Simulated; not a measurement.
# LiMg3: the cost of one run

Computed with an electronic-structure code (DFT PBE, scalar-relativistic, plane waves, PAW, unless a step's input says otherwise).

### 1 The system as given

It takes space group Fm-3m (No. 225, cubic). The conventional cell has a = 6.967 Å, b = 6.967 Å, c = 6.967 Å, α = 90.00°, β = 90.00°, γ = 90.00°. Li (site symmetry m-3m) has 8 Mg at 3.02 Å as nearest neighbours. Mg (site symmetry m-3m) has 8 Mg at 3.02 Å as nearest neighbours. Mg (site symmetry -43m) is surrounded by 4 Li at 3.02 Å and 4 Mg at 3.02 Å.

Structure file:

```
Li Mg
1.0
     0.00000    3.48369    3.48369
     3.48369    0.00000    3.48369
     3.48369    3.48369    0.00000
Li Mg
1 3
Direct
  0.50000 0.50000 0.50000
  0.00000 0.00000 0.00000
  0.25000 0.25000 0.25000
  0.75000 0.75000 0.75000
```

The structure comes from the Materials Project (structure only).

### 2 Another functional, on a distorted cell: PBEsol

What differs from the listed cell: strain xx, yy, zz, yz, xz, xy = -3.6, -3.6, -3.6, +0.0, +0.0, +0.0 %.

Input file input.yaml:

```yaml
crystal:
  lattice:
    - [0.0, 3.3577501085, 3.3577501085]
    - [3.3577501085, 0.0, 3.3577501085]
    - [3.3577501085, 3.3577501085, 0.0]
  atoms:
    - { symbol: Li, position: [0.5, 0.5, 0.5] }
    - { symbol: Mg, position: [0.0, 0.0, 0.0] }
    - { symbol: Mg, position: [0.25, 0.25, 0.25] }
    - { symbol: Mg, position: [0.75, 0.75, 0.75] }
basis:
  ecutwfc: 420
kpoints:
  mp_grid: { grid: [10, 10, 10] }
hamiltonian:
  xc: pbesol
scf:
  occupations: { method: gaussian, width: 0.1 }
output:
  forces: true
  stress: true
  eigenvalues: true
  populations: true
```

What time and memory should one allow on 1 thread of an Arm CPU, shared host?

About 3.6 s, with a peak of 0.33 GiB.
